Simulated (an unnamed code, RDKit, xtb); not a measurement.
# C3H10B2FN: ranking a sample of isomers

A sample of isomers of C3H10B2FN is drawn. Aim: find which of them has the lowest free energy at 298.15 K, then its properties. The sample is small against all isomers, and the most stable one of this formula need not be in it.

The funnel: GFN2-xTB relaxations, single points with a density functional, relaxations at PBE-D3(BJ)/def2-SVP, harmonic vibrations (at GFN2-xTB), and a last energy at a higher level. All values are calculated.

## Step 1: Candidates

Isomers were taken from a list of plausible structures; this is a sample, not all of them. That gives 5 candidates.

| label | SMILES | spin |
| --- | --- | --- |
| c108 | B[C@H]([BH2-][NH3+])C(=C)F | singlet |
| c506 | BNB[C@H](C)CF | singlet |
| c778 | CCCBNBF | singlet |
| c861 | CC[C@H](BN)BF | singlet |
| c948 | BN(CC)CBF | singlet |

Candidates are built by distance geometry, with a force field where one applies, in up to four conformers (letters a to d).

## Step 2: Cheap relaxation of all starts

All 20 starts are relaxed the same way. One of them, c108a (taken from a list of plausible isomers, embedded by distance geometry and UFF), in full:

The input, start.xyz:

```xyz
17
c108a
C     -0.394065    -1.926735     0.861825
C     -0.232846    -1.362293     2.196333
C     -0.887156    -1.847161     3.246522
B      0.990968    -2.461530     0.270221
B     -1.060944    -0.901265    -0.174113
F      0.631458    -0.289242     2.347395
N     -2.497678    -0.550850     0.237560
H      1.165320    -3.637322     0.067249
H      1.899136    -1.710014     0.131753
H     -1.102462    -2.870943     0.855966
H     -1.054352    -1.348924    -1.238900
H     -0.346711     0.103994    -0.285655
H     -3.083912    -1.424525     0.309403
H     -2.923261     0.095245    -0.505026
H     -2.496529    -0.057496     1.149493
H     -1.538454    -2.663984     3.205367
H     -0.742698    -1.425934     4.249178
```

Command:

```
$ xtb start.xyz --gfn 2 --opt
```

The program printed, cut to the lines that bear on the results:

```text
* xtb version 6.7.1
[...]
          :  # basis functions                  38          :
[...]
          :  # electrons                        40          :
[...]
          :  Hamiltonian                  GFN2-xTB          :
[...]
          :  net charge                          0          :
          :  unpaired electrons                  0          :
[...]
   *** convergence criteria satisfied after 12 iterations ***
[...]
   *** GEOMETRY OPTIMIZATION CONVERGED AFTER 27 ITERATIONS ***
[...]
   *** convergence criteria satisfied after 3 iterations ***
[...]
         ::                     SUMMARY                     ::
         :::::::::::::::::::::::::::::::::::::::::::::::::::::
         :: total energy             -21.605861328889 Eh    ::
         :: gradient norm              0.000528699623 Eh/a0 ::
         :: HOMO-LUMO gap              4.036616782044 eV    ::
         ::.................................................::
         :: SCC energy               -21.857562864553 Eh    ::
         :: -> isotropic ES            0.076316761347 Eh    ::
         :: -> anisotropic ES          0.010033352431 Eh    ::
         :: -> anisotropic XC          0.002864701913 Eh    ::
         :: -> dispersion             -0.011300613033 Eh    ::
         :: repulsion energy           0.251701535664 Eh    ::
         :: add. restraining           0.000000000000 Eh    ::
         :: total charge               0.000000000000 e     ::
         :::::::::::::::::::::::::::::::::::::::::::::::::::::
[...]
        20        2.0000           -0.3639201              -9.9028 (HOMO)
        21                         -0.2155771              -5.8662 (LUMO)
[...]
     #   Z          covCN         q      C6AA      α(0)
     1   6          3.680    -0.177    24.199     7.046
     2   6          2.747     0.166    24.396     8.088
     3   6          2.841    -0.162    32.180     9.297
     4   5          2.785     0.239    17.739     7.041
     5   5          3.556     0.180    18.817     7.163
     6   9          0.789    -0.238    11.635     4.029
     7   7          3.390    -0.249    26.460     7.640
     8   1          0.939    -0.112     5.983     3.824
     9   1          0.939    -0.096     5.404     3.634
    10   1          0.924     0.019     2.751     2.594
    11   1          0.934    -0.135     6.980     4.131
    12   1          0.934    -0.132     6.825     4.085
    13   1          0.860     0.208     1.064     1.616
    14   1          0.860     0.208     1.065     1.617
[...]
     #   Z sym  total        # sym  WBO       # sym  WBO       # sym  WBO
 ---------------------------------------------------------------------------
     1   6      3.952 --     4      1.098     2      1.062    10      0.956
                             5      0.750
     2   6      3.874 --     3      1.779     1      1.062     6      0.952
     3   6      3.966 --     2      1.779    16      0.977    17      0.976
     4   5      3.217 --     1      1.098     9      0.981     8      0.976
     5   5      3.511 --    12      0.968    11      0.963     1      0.750
                             7      0.673
     6   9      1.082 --     2      0.952
     7   7      3.515 --    13      0.949    14      0.949    15      0.904
                             5      0.673
     8   1      0.987 --     4      0.976
     9   1      0.991 --     4      0.981
    10   1      1.000 --     1      0.956
[...]
molecular dipole:
                 x           y           z       tot (Debye)
 q only:       -2.324       0.193      -0.191
   full:       -2.824       0.130       0.235       7.211
molecular quadrupole (traceless):
[...]
          | TOTAL ENERGY              -21.605861328889 Eh   |
          | GRADIENT NORM               0.000528699623 Eh/α |
          | HOMO-LUMO GAP               4.036616782044 eV   |
           -------------------------------------------------
[...]
```

## Step 3: The minima found

20 of the 20 relaxations converged; 2 ended on a minimum already found. 18 distinct structures remain:

| label | start | SMILES after | spin | energy (kcal/mol) |
| --- | --- | --- | --- | --- |
| c778b | drawn | CCCBNBF | singlet | 0.0 |
| c778d | drawn | CCCBNBF | singlet | 0.8 |
| c778c | drawn | CCCBNBF | singlet | 1.4 |
| c778a | drawn | CCCBNBF | singlet | 1.4 |
| c948b | drawn | BN(CC)CBF | singlet | 21.1 |
| c948a | drawn | BN(CC)CBF | singlet | 21.6 |
| c948c | drawn | BN(CC)CBF | singlet | 22.2 |
| c948d | drawn | BN(CC)CBF | singlet | 22.2 |
| c861d | drawn | CC[C@H](BN)BF | singlet | 24.9 |
| c861a | drawn | CC[C@H](BN)BF | singlet | 25.2 |
| c861c | drawn | CC[C@H](BN)BF | singlet | 25.5 |
| c861b | drawn | CC[C@H](BN)BF | singlet | 25.9 |
| c506c | drawn | BNB[C@H](C)CF | singlet | 37.5 |
| c506b | drawn | BNB[C@H](C)CF | singlet | 37.7 |
| c506a | drawn | BNB[C@H](C)CF | singlet | 39.9 |
| c108a | drawn | B[C@H]([BH2-][NH3+])C(=C)F | singlet | 94.7 |
| c108c | drawn | B[C@H]([BH2-][NH3+])C(=C)F | singlet | 96.4 |
| c108d | drawn | B[C@H]([BH2-][NH3+])C(=C)F | singlet | 96.7 |

## Step 4: Second filter: single points

A choice of the minima (the low ones first, few conformers of a pattern, up to a cap) and the lowest that fell apart get a single point at r2SCAN-D4/def2-SVP on the tight-binding geometry, and one at HF/STO-3G for comparison. The lowest singlets are also tried as triplets at the same geometry (label ending in t). Within 30 kcal/mol but not screened, among others: c778c, c778a, c948c, c948d, c861c, c861b. The first, c778b:

The input, input.yaml:

```yaml
crystal:
  periodic: [false, false, false]
  atoms:
    - symbol: C
      position_ang: [0.127842, 1.328926, 2.158651]
    - symbol: C
      position_ang: [0.175330, -0.040004, 1.490092]
    - symbol: C
      position_ang: [-1.060211, -0.886969, 1.823135]
    - symbol: B
      position_ang: [-1.081066, -2.300603, 1.111103]
    - symbol: B
      position_ang: [-1.539114, -4.788887, 1.385728]
    - symbol: F
      position_ang: [-1.912201, -5.711284, 2.267292]
    - symbol: N
      position_ang: [-1.460347, -3.456003, 1.829790]
    - symbol: H
      position_ang: [0.067130, 1.225023, 3.240344]
    - symbol: H
      position_ang: [1.020612, 1.903258, 1.921246]
    - symbol: H
      position_ang: [-0.741116, 1.889756, 1.820240]
    - symbol: H
      position_ang: [1.072203, -0.570423, 1.817694]
    - symbol: H
      position_ang: [0.244950, 0.085545, 0.408298]
    - symbol: H
      position_ang: [-1.141420, -0.968211, 2.910557]
    - symbol: H
      position_ang: [-1.941240, -0.324952, 1.495305]
    - symbol: H
      position_ang: [-0.796067, -2.426739, -0.016775]
    - symbol: H
      position_ang: [-1.702146, -3.324609, 2.805288]
    - symbol: H
      position_ang: [-1.293094, -5.130255, 0.295496]
basis:
  gaussian:
    orbitals: def2-SVP
hamiltonian:
  xc: {name: r2SCAN}
  dispersion: d4
scf:
  lower_state_search: off
```

Command:

```
$ dft run input.yaml --threads 4 --pin off --max-ram 7830MiB --events-out events.jsonl --progress --plain --runs-dir runs
```

The program printed, cut to the lines that bear on the results:

```text
Warning: RAYON_NUM_THREADS=4 ignored (pool sized by the plan → 4); use --threads N
Functional definition: r2SCAN
  name "r2SCAN"
[...]
1682 factors; their error is unknown
[...]
mean field -8825.74439330 eV, -324.3401241493 hartree, gradient 7.4e-6 eV, S^2 0.000000; 0 other end points of the search recorded, 0 dependent functions left out
reference -8825.74440611 eV, -324.3401246200 hartree; 27, 27 occupied and 121, 121 virtual orbitals, 1682 factors
Total energy: -8825.82608885 eV, -324.3431264056 hartree
Checks for a lower state left out: stability, starts, cluster_reference, orbital_swaps, neighbouring_geometries, increment
```

Run time: 2 s. Hardware: 4 threads of Arm Neoverse V1, shared host; peak memory 0.18 GiB.

Relative energies in kcal/mol, each column from its lowest structure that stays in one piece:

| label | SMILES | spin | GFN2-xTB | HF/STO-3G | r2SCAN-D4/def2-SVP |
| --- | --- | --- | --- | --- | --- |
| c778b | CCCBNBF | singlet | 0.0 | 0.0 | 0.0 |
| c778d | CCCBNBF | singlet | 0.8 | 0.3 | 0.4 |
| c861d | CC[C@H](BN)BF | singlet | 24.9 | 31.9 | 20.6 |
| c861a | CC[C@H](BN)BF | singlet | 25.2 | 31.9 | 20.9 |
| c948a | BN(CC)CBF | singlet | 21.6 | 43.4 | 44.7 |
| c948b | BN(CC)CBF | singlet | 21.1 | 43.6 | 45.0 |
| c861dt | CC[C@H](BN)BF | triplet | – | – | 132.7 |
| c778bt | CCCBNBF | triplet | – | – | 133.1 |

Measured from c778b, GFN2-xTB misplaces c948b by 24 kcal/mol against r2SCAN-D4/def2-SVP, so minima dropped on its energies alone could hide the lowest isomer.

## Step 5: Relaxing the best candidates

3 candidates are relaxed at PBE-D3(BJ)/def2-SVP (chosen among the lowest in one piece, one conformer a pattern). The first, c778b:

The input, input.yaml:

```yaml
crystal:
  periodic: [false, false, false]
  atoms:
    - {symbol: C, position_ang: [0.127842, 1.328926, 2.158651]}
    - {symbol: C, position_ang: [0.175330, -0.040004, 1.490092]}
    - {symbol: C, position_ang: [-1.060211, -0.886969, 1.823135]}
    - {symbol: B, position_ang: [-1.081066, -2.300603, 1.111103]}
    - {symbol: B, position_ang: [-1.539114, -4.788887, 1.385728]}
    - {symbol: F, position_ang: [-1.912201, -5.711284, 2.267292]}
    - {symbol: N, position_ang: [-1.460347, -3.456003, 1.829790]}
    - {symbol: H, position_ang: [0.067130, 1.225023, 3.240344]}
    - {symbol: H, position_ang: [1.020612, 1.903258, 1.921246]}
    - {symbol: H, position_ang: [-0.741116, 1.889756, 1.820240]}
    - {symbol: H, position_ang: [1.072203, -0.570423, 1.817694]}
    - {symbol: H, position_ang: [0.244950, 0.085545, 0.408298]}
    - {symbol: H, position_ang: [-1.141420, -0.968211, 2.910557]}
    - {symbol: H, position_ang: [-1.941240, -0.324952, 1.495305]}
    - {symbol: H, position_ang: [-0.796067, -2.426739, -0.016775]}
    - {symbol: H, position_ang: [-1.702146, -3.324609, 2.805288]}
    - {symbol: H, position_ang: [-1.293094, -5.130255, 0.295496]}
basis:
  gaussian: {orbitals: def2-SVP}
hamiltonian: {xc: pbe, dispersion: d3bj}
relax: {f_tol: 0.006}
scf: {lower_state_search: off}
```

Command:

```
$ dft run input.yaml --threads 4 --pin off --max-ram 7830MiB --events-out events.jsonl --progress --plain --runs-dir runs
```

The program printed, cut to the lines that bear on the results:

```text
Warning: RAYON_NUM_THREADS=4 ignored (pool sized by the plan → 4); use --threads N
[...]
Functional definition: PBE
  name "PBE"
[...]
1682 factors; their error is unknown
[...]
mean field -8819.28026773 eV, -324.1025719162 hartree, gradient 2.1e-6 eV, S^2 0.000000; 0 other end points of the search recorded, 0 dependent functions left out
[...]
reference -8819.28031056 eV, -324.1025734902 hartree; 27, 27 occupied and 121, 121 virtual orbitals, 1682 factors
relax step   1: F+E_penalty+E_count = -8819.61174004 eV  Δ(F+E_penalty+E_count) = +0.000e0 eV  max|allowed force component| = 1.181e0 eV/Å  Δτ_max = 0.0000 Å  (20 SCF iters, accepted)
[...]
relax step   5: F+E_penalty+E_count = -8819.76255954 eV  Δ(F+E_penalty+E_count) = -4.131e-4 eV  max|allowed force component| = 2.088e-1 eV/Å  Δτ_max = 0.0234 Å  (19 SCF iters, accepted)
[...]
Atom 8 at     1.008365     1.993135     1.824725 Å, force    -0.000424    -0.000204     0.000137 eV/Å
Atom 9 at    -0.780040     1.923711     1.754150 Å, force     0.000263    -0.000150     0.000218 eV/Å
Atom 10 at     1.130928    -0.519934     1.850386 Å, force    -0.000441     0.000032    -0.000054 eV/Å
Atom 11 at     0.271688     0.034924     0.407870 Å, force    -0.000004    -0.000249     0.000267 eV/Å
Atom 12 at    -1.118034    -0.973444     2.993891 Å, force     0.000058    -0.000189     0.000477 eV/Å
Atom 13 at    -1.942819    -0.395905     1.537146 Å, force     0.000466    -0.000429     0.000506 eV/Å
Atom 14 at    -0.734864    -2.462550     0.030700 Å, force     0.000152    -0.000031     0.001072 eV/Å
Atom 15 at    -1.744191    -3.403004     2.882951 Å, force     0.000871     0.001427    -0.001962 eV/Å
Atom 16 at    -1.302627    -5.050835     0.188138 Å, force    -0.000074     0.000531     0.000267 eV/Å
Dipole moment:    -0.019391     0.250556     0.203408 e Å
Checks for a lower state left out: stability, starts, cluster_reference, orbital_swaps, neighbouring_geometries, increment
```

Wall time 24 s (4 threads of Arm Neoverse V1, shared host); peak memory 0.19 GiB.

Energy change by step (eV): 0.0000, -0.1352, -0.1504, -0.1500, -0.1508, -0.1544, -0.1548, -0.1550, -0.1552, -0.1552, -0.1553, -0.1553, -0.1551, -0.1553, -0.1553, -0.1553, -0.1553.

After the run. Bond lengths: C1–C2 1.529 Å, C2–C3 1.539 Å, C3–B4 1.574 Å, B5–F6 1.342 Å, B4–N7 1.430 Å, B5–N7 1.428 Å, C1–H8 1.110 Å, C1–H9 1.109 Å, C1–H10 1.111 Å, C2–H11 1.113 Å, C2–H12 1.112 Å, C3–H13 1.114 Å, C3–H14 1.120 Å, B4–H15 1.220 Å, N7–H16 1.028 Å, B5–H17 1.213 Å. Some angles: C1–C2–C3 113.7°, C2–C3–B4 115.5°, C3–B4–N7 122.4°, F6–B5–N7 118.7°, B4–N7–B5 126.2°, C1–C2–H11 109.3°, C1–C2–H12 109.8°, C3–C2–H11 109.3°, C3–C2–H12 109.1°, C2–C1–H8 111.3°.

## Step 6: Ranking at PBE-D3(BJ)/def2-SVP

| label | spin | r2SCAN-D4/def2-SVP (kcal/mol) | PBE-D3(BJ)/def2-SVP, relaxed (kcal/mol) | time |
| --- | --- | --- | --- | --- |
| c778b | singlet | 0.0 | 0.0 | 24 s |
| c861d | singlet | 20.6 | 19.4 | 26 s |
| c948a | singlet | 44.7 | 42.1 | 26 s |

c778b: Bond lengths: C1–C2 1.529 Å, C2–C3 1.539 Å, C3–B4 1.574 Å, B5–F6 1.342 Å, B4–N7 1.430 Å, B5–N7 1.428 Å, C1–H8 1.110 Å, C1–H9 1.109 Å, C1–H10 1.111 Å, C2–H11 1.113 Å, C2–H12 1.112 Å, C3–H13 1.114 Å, C3–H14 1.120 Å, B4–H15 1.220 Å, N7–H16 1.028 Å, B5–H17 1.213 Å. Some angles: C1–C2–C3 113.7°, C2–C3–B4 115.5°, C3–B4–N7 122.4°, F6–B5–N7 118.7°, B4–N7–B5 126.2°, C1–C2–H11 109.3°, C1–C2–H12 109.8°, C3–C2–H11 109.3°, C3–C2–H12 109.1°, C2–C1–H8 111.3°.

c861d: Bond lengths: C1–C2 1.530 Å, C2–C3 1.538 Å, C3–B4 1.606 Å, C3–B5 1.551 Å, B5–F6 1.352 Å, B4–N7 1.400 Å, C1–H8 1.111 Å, C1–H9 1.111 Å, C1–H10 1.109 Å, C2–H11 1.112 Å, C2–H12 1.112 Å, C3–H13 1.117 Å, B4–H14 1.221 Å, N7–H15 1.020 Å, N7–H16 1.023 Å, B5–H17 1.223 Å. Some angles: C1–C2–C3 113.2°, C2–C3–B4 113.8°, C2–C3–B5 116.0°, B4–C3–B5 101.8°, C3–B4–N7 121.8°, C3–B5–F6 119.8°, C1–C2–H11 109.7°, C1–C2–H12 109.5°, C3–C2–H11 110.0°, C3–C2–H12 108.9°.

c948a: Bond lengths: C1–C2 1.529 Å, C3–B5 1.574 Å, B5–F6 1.332 Å, C1–N7 1.465 Å, C3–N7 1.464 Å, B4–N7 1.400 Å, B4–H8 1.218 Å, B4–H9 1.217 Å, C1–H10 1.107 Å, C1–H11 1.116 Å, C2–H12 1.108 Å, C2–H13 1.108 Å, C2–H14 1.111 Å, C3–H15 1.117 Å, C3–H16 1.115 Å, B5–H17 1.222 Å. Some angles: C2–C1–N7 114.7°, C3–B5–F6 120.5°, B5–C3–N7 117.4°, C1–N7–C3 114.3°, C1–N7–B4 122.9°, C3–N7–B4 122.8°, C1–C2–H12 111.1°, C1–C2–H13 110.0°, C1–C2–H14 112.3°, C2–C1–H10 109.9°.

## Step 7: Vibrations and thermal terms

The lowest few in one piece go on as finalists. In this search the thermal terms come from GFN2-xTB at its own nearest minimum. The first, c778b:

The input, start.xyz:

```xyz
17
c778b
C      0.124841     1.384517     2.105977
C      0.192808    -0.024632     1.515274
C     -1.011138    -0.909066     1.886551
B     -1.049105    -2.325947     1.201597
B     -1.587656    -4.812899     1.343089
F     -2.014075    -5.810391     2.132349
N     -1.482368    -3.499912     1.893601
H      0.078332     1.355800     3.215088
H      1.008365     1.993135     1.824725
H     -0.780040     1.923711     1.754150
H      1.130928    -0.519934     1.850386
H      0.271688     0.034924     0.407870
H     -1.118034    -0.973444     2.993891
H     -1.942819    -0.395905     1.537146
H     -0.734864    -2.462550     0.030700
H     -1.744191    -3.403004     2.882951
H     -1.302627    -5.050835     0.188138
```

Command:

```
$ xtb start.xyz --gfn 2 --ohess tight
```

The program printed, cut to the lines that bear on the results:

```text
* xtb version 6.7.1
[...]
          :  # basis functions                  38          :
[...]
          :  # electrons                        40          :
[...]
          :  Hamiltonian                  GFN2-xTB          :
[...]
          :  net charge                          0          :
          :  unpaired electrons                  0          :
[...]
   *** convergence criteria satisfied after 12 iterations ***
[...]
   *** GEOMETRY OPTIMIZATION CONVERGED AFTER 22 ITERATIONS ***
[...]
   *** convergence criteria satisfied after 3 iterations ***
[...]
         ::                     SUMMARY                     ::
         :::::::::::::::::::::::::::::::::::::::::::::::::::::
         :: total energy             -21.756919036678 Eh    ::
         :: gradient norm              0.000102432878 Eh/a0 ::
         :: HOMO-LUMO gap              4.447884039834 eV    ::
         ::.................................................::
         :: SCC energy               -22.006528347123 Eh    ::
         :: -> isotropic ES            0.064572961121 Eh    ::
         :: -> anisotropic ES          0.007520355980 Eh    ::
         :: -> anisotropic XC          0.004617076236 Eh    ::
         :: -> dispersion             -0.008584081128 Eh    ::
         :: repulsion energy           0.249609310445 Eh    ::
         :: add. restraining           0.000000000000 Eh    ::
         :: total charge               0.000000000000 e     ::
         :::::::::::::::::::::::::::::::::::::::::::::::::::::
[...]
        20        2.0000           -0.4044116             -11.0046 (HOMO)
        21                         -0.2409549              -6.5567 (LUMO)
[...]
molecular dipole:
                 x           y           z       tot (Debye)
 q only:        0.086       0.584      -0.004
   full:       -0.040       0.625       0.290       1.755
molecular quadrupole (traceless):
[...]
          | TOTAL ENERGY              -21.756919036683 Eh   |
          | TOTAL ENTHALPY            -21.609019546514 Eh   |
          | TOTAL FREE ENERGY         -21.653405107735 Eh   |
          | GRADIENT NORM               0.000102415508 Eh/α |
[...]
```

## Step 8: Thermal terms of the finalists

As xtb prints them, at 298.15 K, with its own treatment of low modes:

| label | SMILES | spin | lowest mode (cm⁻¹) | zero-point (kcal/mol) | G − E (kcal/mol) |
| --- | --- | --- | --- | --- | --- |
| c778b | CCCBNBF | singlet | 23 | 86.4 | 65.0 |
| c861d | CC[C@H](BN)BF | singlet | 60 | 85.9 | 64.6 |
| c948a | BN(CC)CBF | singlet | 68 | 84.8 | 63.9 |

## Step 9: The final energy

Single points at CCSD(T)/def2-SVP + MP2/def2-TZVPP - MP2/def2-SVP on the refined geometries decide the order.

c778b, CCSD(T)/def2-SVP:

The input, input.yaml:

```yaml
crystal:
  periodic: [false, false, false]
  atoms:
    - {symbol: C, position_ang: [0.124841, 1.384517, 2.105977]}
    - {symbol: C, position_ang: [0.192808, -0.024632, 1.515274]}
    - {symbol: C, position_ang: [-1.011138, -0.909066, 1.886551]}
    - {symbol: B, position_ang: [-1.049105, -2.325947, 1.201597]}
    - {symbol: B, position_ang: [-1.587656, -4.812899, 1.343089]}
    - {symbol: F, position_ang: [-2.014075, -5.810391, 2.132349]}
    - {symbol: N, position_ang: [-1.482368, -3.499912, 1.893601]}
    - {symbol: H, position_ang: [0.078332, 1.355800, 3.215088]}
    - {symbol: H, position_ang: [1.008365, 1.993135, 1.824725]}
    - {symbol: H, position_ang: [-0.780040, 1.923711, 1.754150]}
    - {symbol: H, position_ang: [1.130928, -0.519934, 1.850386]}
    - {symbol: H, position_ang: [0.271688, 0.034924, 0.407870]}
    - {symbol: H, position_ang: [-1.118034, -0.973444, 2.993891]}
    - {symbol: H, position_ang: [-1.942819, -0.395905, 1.537146]}
    - {symbol: H, position_ang: [-0.734864, -2.462550, 0.030700]}
    - {symbol: H, position_ang: [-1.744191, -3.403004, 2.882951]}
    - {symbol: H, position_ang: [-1.302627, -5.050835, 0.188138]}
basis:
  gaussian:
    orbitals: def2-SVP
correlation:
  method: ccsd_t
  frozen_orbitals: {F: 1, C: 1, H: 0, "N": 1, B: 1}
```

Command:

```
$ dft run input.yaml --threads 4 --pin off --max-ram 7830MiB --events-out events.jsonl --progress --plain --runs-dir runs
```

The program printed, cut to the lines that bear on the results:

```text
Warning: RAYON_NUM_THREADS=4 ignored (pool sized by the plan → 4); use --threads N
Functional definition: HF
  name "HF"
[...]
1516 factors; integrals over basis functions are off by at most 1.3e-3 eV
[...]
mean field -8778.19515560 eV, -322.5927218939 hartree, gradient 1.2e-6 eV, S^2 0.000000; 0 other end points of the search recorded, 0 dependent functions left out
7 core orbitals not correlated: weight in the atoms' cores, before any rotation towards them, 1.000 or more for the frozen orbitals, at most 0.000 for the correlated occupied ones
reference -8778.19515560 eV, -322.5927218939 hartree; 20, 20 occupied and 121, 121 virtual orbitals, 1516 factors
second order -25.77101338 eV of doubles, -0.00000000 eV of singles
cycle   1  -26.93231535 eV  change    -1.2e0 eV  update   1.1e-1
[...]
cycle   9  -27.72876099 eV  change   -1.3e-5 eV  update   3.4e-5
perturbative correction -0.75945979 eV, -0.0279096325 hartree
Total energy: -8806.68337638 eV, -323.6396446975 hartree
```

It took 40 s on 4 threads of Arm Neoverse V1, shared host; peak memory 1.4 GiB.

(Continued in part 2 of 2.)
